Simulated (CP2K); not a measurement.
# GFN0-xTB run of CHBO2 (SMILES O=C1BO1)

Aim: the energy difference between two shapes of CHBO2 at GFN0-xTB, from 2 runs. 

The results are computed with CP2K 2026.2.

5 further runs of the same task are left out: 1 that didn't finish, 4 set aside as unsound or not needed.

### Step 1. Starting point

The species is CHBO2 (5 atoms), meant as a singlet with charge 0. SMILES: `O=C1BO1`. The coordinates come from a GFN2-xTB relaxation.

Bond lengths: O1–C2 1.183 Å, C2–B3 1.475 Å, C2–O4 1.392 Å, B3–O4 1.371 Å, B3–H5 1.151 Å. Angles: O1–C2–B3 169.9°, O1–C2–O4 133.0°, B3–C2–O4 57.0°, C2–B3–O4 58.4°, C2–O4–B3 64.5°, C2–B3–H5 166.5°, O4–B3–H5 135.1°.

### Step 2. The energy at GFN0-xTB

job.inp

```
&GLOBAL
  PROJECT job
  RUN_TYPE ENERGY
  PRINT_LEVEL MEDIUM
&END GLOBAL

&FORCE_EVAL
  METHOD QUICKSTEP
  &DFT
    &QS
      METHOD XTB
      EPS_DEFAULT 1.0E-10
      &XTB
        GFN_TYPE 0
        CHECK_ATOMIC_CHARGES F
      &END XTB
    &END QS
    &POISSON
      PERIODIC NONE
      POISSON_SOLVER ANALYTIC
    &END POISSON
    &SCF
      SCF_GUESS ATOMIC
      EPS_SCF 1.0E-07
      MAX_SCF 150
      ADDED_MOS 4
      &DIAGONALIZATION
        ALGORITHM STANDARD
      &END DIAGONALIZATION
      &MIXING
        METHOD DIRECT_P_MIXING
        ALPHA 0.4
      &END MIXING
      &SMEAR ON
        METHOD FERMI_DIRAC
        ELECTRONIC_TEMPERATURE [K] 300
      &END SMEAR
    &END SCF
    &PRINT
      &MOMENTS
        PERIODIC F
        REFERENCE COM
        MAX_MOMENT 1
      &END MOMENTS
      &MO ON
        ENERGIES T
        OCCUPATION_NUMBERS T
        NDIGITS 6
        &EACH
          QS_SCF 0
        &END EACH
        ADD_LAST NUMERIC
      &END MO
      &HIRSHFELD OFF
      &END HIRSHFELD
    &END PRINT
  &END DFT
  &SUBSYS
    &CELL
      ABC 17.2 18.7 18.3
      PERIODIC NONE
    &END CELL
    &COORD
      O     -0.711480    -1.098210     1.415380
      C     -0.275890    -0.420350     0.549780
      B      0.185490     0.623110    -0.384310
      O      0.358340    -0.709310    -0.654640
      H      0.443550     1.604760    -0.926200
    &END COORD
    &TOPOLOGY
      &CENTER_COORDINATES
      &END CENTER_COORDINATES
    &END TOPOLOGY
  &END SUBSYS
&END FORCE_EVAL
```

Started as:

```sh
OMP_NUM_THREADS=1 cp2k.psmp job.inp > job.out
```

Standard output:

```text
CP2K| version string:                                       CP2K version 2026.2
 CP2K| Input file name                                                   job.inp

 GLOBAL| Basis set file name                                           BASIS_SET
 GLOBAL| Potential file name                                           POTENTIAL
 GLOBAL| Coordinate file name                                      __STD_INPUT__
 GLOBAL| Method name                                                        CP2K
 GLOBAL| Project name                                                        job
 GLOBAL| Run type                                                         ENERGY
 GLOBAL| FFT library                                                       FFTW3
 GLOBAL| Diagonalization library                                       ScaLAPACK
 GLOBAL| Global print level                                               MEDIUM
 GLOBAL| Total number of message passing processes                             1
 GLOBAL| Number of threads for this process                                    1
 GLOBAL| CPU model name                          Intel(R) Xeon(R) Platinum 8488C

 CELL| Volume [angstrom^3]:                                          5886.012000
 CELL| Vector a [angstrom]:      17.200     0.000     0.000   |a| =    17.200000
 CELL| Vector b [angstrom]:       0.000    18.700     0.000   |b| =    18.700000
 CELL| Vector c [angstrom]:       0.000     0.000    18.300   |c| =    18.300000
 CELL| Angle (b,c), alpha [degree]:                                    90.000000
 CELL| Angle (a,c), beta  [degree]:                                    90.000000
 CELL| Angle (a,b), gamma [degree]:                                    90.000000
 CELL| Numerically orthorhombic:                                             YES
 CELL| Periodicity                                                          NONE

 GENERATE|  Preliminary Number of Bonds generated:                             0
 GENERATE|  Achieved consistency in connectivity generation.

 xTB| Parameter file                                             xTB0_parameters
 xTB| Basis expansion STO-NG                                                   6
 xTB| Basis expansion STO-NG for Hydrogen                                      4
 xTB| Repulsive pair potential accuracy                               0.1000E-09
 xTB| Repulsive enhancement factor                                     -0.090000
 xTB| Halogen interaction potential                                            T
 xTB| Halogen interaction potential cutoff radius                         20.000
 xTB| Nonbonded interactions                                                   F
 xTB| vdW potential type:                                                  DFTD4
 xTB| D4 Dispersion: Parameter                                         dftd3.dat
 xTB| Huckel constants ks kp kd                        2.000     2.487     2.270
 xTB| Huckel constants ksp k2sh                                  2.243     1.124
 xTB| Mataga-Nishimoto exponent                                            2.000
 xTB| Repulsion potential exponent                                         1.500
 xTB| Coordination number scaling kcn(s) kcn(p) kc     0.006    -0.003    -0.005
 xTB| Electronegativity scaling                                            0.000
 xTB| Halogen potential scaling kxr kx2                          1.300     0.440
 xTB| SCC mixer:                                                       NONE
 xTB| tblite accuracy:                                                 1.000E+00
 xTB| tblite SCC mixer damping:                                            0.400
 xTB| tblite SCC mixer iterations:                                           250
 xTB| tblite SCC mixer memory:                                               250
 xTB| tblite SCC mixer solver:                                         GVD
 xTB| tblite SCC mixer omega0:                                         1.000E-02
 xTB| tblite SCC mixer min weight:                                     1.000E+00
 xTB| tblite SCC mixer max weight:                                     1.000E+05
 xTB| tblite SCC mixer weight factor:                                  1.000E-02

 vdW POTENTIAL|                                                   Pair Potential
 vdW POTENTIAL|          DFT-D4(Version 4.0)
 vdW POTENTIAL|          see
 vdW POTENTIAL|          E. Caldeweyher et al, PCCP 22: 8499 (2020)
 vdW POTENTIAL|          E. Caldeweyher et al, JCP 150: 154122 (2019)
 vdW POTENTIAL|          E. Caldeweyher et al, JCP 147: 034112 (2017)

 ATOMIC KIND INFORMATION

  1. Atomic kind: O                                     Number of atoms:       2

     Orbital Basis Set                                             Oxygen_STO-6G

       Number of orbital shell sets:                                           2
       Number of orbital shells:                                               2
       Number of primitive Cartesian functions:                               12
       Number of Cartesian basis functions:                                    4
       Number of spherical basis functions:                                    4
       Norm type:                                                              2

     AE Potential information for                                         Oxygen
       Gaussian exponent of the core charge distribution:               3.753049
       Electronic configuration (s p d ...):                       2   4   0   0

  2. Atomic kind: C                                     Number of atoms:       1

     Orbital Basis Set                                             Carbon_STO-6G

       Number of orbital shell sets:                                           2
       Number of orbital shells:                                               2
       Number of primitive Cartesian functions:                               12
       Number of Cartesian basis functions:                                    4
       Number of spherical basis functions:                                    4
       Norm type:                                                              2

     AE Potential information for                                         Carbon
       Gaussian exponent of the core charge distribution:               3.373250
       Electronic configuration (s p d ...):                       2   2   0   0

  3. Atomic kind: B                                     Number of atoms:       1

     Orbital Basis Set                                              Boron_STO-6G

       Number of orbital shell sets:                                           2
       Number of orbital shells:                                               2
       Number of primitive Cartesian functions:                               12
       Number of Cartesian basis functions:                                    4
       Number of spherical basis functions:                                    4
       Norm type:                                                              2

     AE Potential information for                                          Boron
       Gaussian exponent of the core charge distribution:               2.974420
       Electronic configuration (s p d ...):                       2   1   0   0

  4. Atomic kind: H                                     Number of atoms:       1

     Orbital Basis Set                                           Hydrogen_STO-4G

       Number of orbital shell sets:                                           2
       Number of orbital shells:                                               2
       Number of primitive Cartesian functions:                               16
       Number of Cartesian basis functions:                                    2
       Number of spherical basis functions:                                    2
       Norm type:                                                              2

     AE Potential information for                                       Hydrogen
       Gaussian exponent of the core charge distribution:              12.500000
       Electronic configuration (s p d ...):                       1   0   0   0

 MOLECULE KIND INFORMATION

 All atoms are their own molecule, skipping detailed information

 TOTAL NUMBERS AND MAXIMUM NUMBERS

  Total number of            - Atomic kinds:                                   4
                             - Atoms:                                          5
                             - Shell sets:                                    10
                             - Shells:                                        10
                             - Primitive Cartesian functions:                 64
                             - Cartesian basis functions:                     18
                             - Spherical basis functions:                     18

  Maximum angular momentum of the orbital basis functions:                     1

 MODULE QUICKSTEP: ATOMIC COORDINATES IN ANGSTROM

   Atom Kind Element         X             Y             Z       Z(eff)     Mass
      1    1 O     8      8.022485      7.998515     10.320790   6.0000  15.9994
      2    2 C     6      8.458075      8.676375      9.455190   4.0000  12.0107
      3    3 B     5      8.919455      9.719835      8.521100   3.0000  10.8110
      4    1 O     8      9.092305      8.387415      8.250770   6.0000  15.9994
      5    4 H     1      9.177515     10.701485      7.979210   1.0000   1.0079

                        added MOs                                         4    0
                        --------------------------------------------------------
                        Smear method:                                FERMI_DIRAC
                        Electronic temperature [K]:                        300.0
                        Electronic temperature [a.u.]:                  9.50E-04
                        Accuracy threshold:                             1.00E-10
                        --------------------------------------------------------
                        No outer SCF

 PW_GRID| Information for grid number                                          1
 PW_GRID| Cutoff [a.u.]                                                      1.0
 PW_GRID| spherical cutoff:                                                   NO
 PW_GRID|   Bounds   1             -7       7                Points:          15
 PW_GRID|   Bounds   2             -7       7                Points:          15
 PW_GRID|   Bounds   3             -7       7                Points:          15
 PW_GRID| Volume element (a.u.^3)   11.77         Volume (a.u.^3)     39720.7783
 PW_GRID| Grid span                                                    FULLSPACE

 POISSON| Solver                                                        ANALYTIC
 POISSON| Periodicity                                                       NONE

 EEQ| Molecular solver time[s]                                             0.000

 Extrapolation method: initial_guess

 Number of electrons:                                                         20
 Number of occupied orbitals:                                                 10
 Number of molecular orbitals:                                                14

 Number of orbital functions:                                                 18
 Number of independent orbital functions:                                     18

 MO| EIGENVALUES AND OCCUPATION NUMBERS
 MO|
 MO|  Index      Eigenvalue [a.u.]        Eigenvalue [eV]             Occupation
 MO|      1              -0.692342             -18.839577               2.000000
 MO|      2              -0.678440             -18.461296               2.000000
 MO|      3              -0.568724             -15.475757               2.000000
 MO|      4              -0.535351             -14.567642               2.000000
 MO|      5              -0.513525             -13.973723               2.000000
 MO|      6              -0.506633             -13.786189               2.000000
 MO|      7              -0.502189             -13.665267               2.000000
 MO|      8              -0.445577             -12.124775               2.000000
 MO|      9              -0.438723             -11.938248               2.000000
 MO|     10              -0.367083              -9.988835               2.000000
 MO|     11              -0.269821              -7.342216               0.000000
 MO|     12              -0.177626              -4.833461               0.000000
 MO|     13              -0.104633              -2.847202               0.000000
 MO|     14              -0.057970              -1.577450               0.000000
 MO| Sum:                                                              20.000000
 MO| E(Fermi):           -0.302748 a.u.         -8.238179 eV
 MO| Band gap:            0.097261 a.u.          2.646620 eV

 Diagonalization                       Time:      0.00            -10.4797319036
  Core Hamiltonian energy:                                    -10.49717356018437
  Repulsive potential energy:                                   0.05865557029404
  SRB Correction energy:                                       -0.04643127416208
  Charge equilibration energy:                                 -0.04045013616433
  Dispersion energy:                                           -0.00076377751670
  Electronic entropic energy:                                  -0.00000000000000
  Fermi energy:                                                -0.30274750855851

  Total energy:                                               -10.47973190357136

 MULLIKEN POPULATION ANALYSIS

  # Atom   Element   Kind        Atomic population                    Net charge
       1     O          1                 6.385007                     -0.385007
       4     O          1                 6.302940                     -0.302940
       2     C          2                 3.826350                      0.173650
       3     B          3                 2.199958                      0.800042
       5     H          4                 1.285745                     -0.285745
 # Total charge                          20.000000                     -0.000000

 TB_DIPOLE| Dipole type                                             non-periodic
 TB_DIPOLE| Ref. Point [Bohr]      16.28440365      16.32331596      17.29205083
 TB_DIPOLE| Moment [a.u.]           0.26289524       1.14265003      -0.55548804
 TB_DIPOLE| Moment [Debye]          0.66821299       2.90432640      -1.41190962
 TB_DIPOLE| Derivative [a.u.]       0.00000000       0.00000000       0.00000000

 MO| EIGENVALUES AND OCCUPATION NUMBERS
 MO|
 MO|  Index      Eigenvalue [a.u.]        Eigenvalue [eV]             Occupation
 MO|      1              -0.692342             -18.839577               2.000000
 MO|      2              -0.678440             -18.461296               2.000000
 MO|      3              -0.568724             -15.475757               2.000000
 MO|      4              -0.535351             -14.567642               2.000000
 MO|      5              -0.513525             -13.973723               2.000000
 MO|      6              -0.506633             -13.786189               2.000000
 MO|      7              -0.502189             -13.665267               2.000000
 MO|      8              -0.445577             -12.124775               2.000000
 MO|      9              -0.438723             -11.938248               2.000000
 MO|     10              -0.367083              -9.988835               2.000000
 MO|     11              -0.269821              -7.342216               0.000000
 MO|     12              -0.177626              -4.833461               0.000000
 MO|     13              -0.104633              -2.847202               0.000000
 MO|     14              -0.057970              -1.577450               0.000000
 MO| Sum:                                                              20.000000
 MO| E(Fermi):           -0.302748 a.u.         -8.238179 eV
 MO| Band gap:            0.097261 a.u.          2.646620 eV

 ENERGY| Total FORCE_EVAL ( QS ) energy [hartree]            -10.479731903571357

 MEMORY| Estimated peak process memory [MiB]                                 189

 -------------------------------------------------------------------------------
 ----                             MULTIGRID INFO                            ----
 -------------------------------------------------------------------------------
 total grid count     :          2756              cutoff [a.u.]            1.00

 -------------------------------------------------------------------------------
 -                                                                             -
 -                                T I M I N G                                  -
 -                                                                             -
 -------------------------------------------------------------------------------
 SUBROUTINE                       CALLS  ASD         SELF TIME        TOTAL TIME
                                MAXIMUM       AVERAGE  MAXIMUM  AVERAGE  MAXIMUM
 CP2K                                 1  1.0    0.004    0.004    0.016    0.016
 qs_init_subsys                       1  2.0    0.001    0.001    0.007    0.007
 qs_energies                          1  2.0    0.000    0.000    0.004    0.004
 parser_read_line                   467  3.0    0.000    0.000    0.003    0.003
 parser_read_line_low                 4  4.0    0.002    0.002    0.002    0.002
 init_scf_run                         1  3.0    0.000    0.000    0.002    0.002
 qs_env_setup                         1  3.0    0.000    0.000    0.001    0.001
 qs_env_rebuild_pw_env                2  3.5    0.000    0.000    0.001    0.001
 pw_env_rebuild                       1  5.0    0.000    0.000    0.001    0.001
 scf_env_initial_rho_setup            1  4.0    0.000    0.000    0.001    0.001
 calculate_first_density_matrix       1  5.0    0.000    0.000    0.001    0.001
 scf_c_write_parameters               1  3.0    0.001    0.001    0.001    0.001
 calculate_dm_sparse                  2  5.5    0.000    0.000    0.001    0.001
 cp_dbcsr_plus_fm_fm_t                2  6.5    0.000    0.000    0.001    0.001
 qs_energies_init_hamiltonians        1  3.0    0.000    0.000    0.001    0.001
 -------------------------------------------------------------------------------

 -------------------------------------------------------------------------------
```

Wall time 0.9 s (1 thread of Intel Xeon Platinum 8488C (Sapphire Rapids), shared host); peak memory 0.19 GiB.

(Part 1 of 2 ends here.)
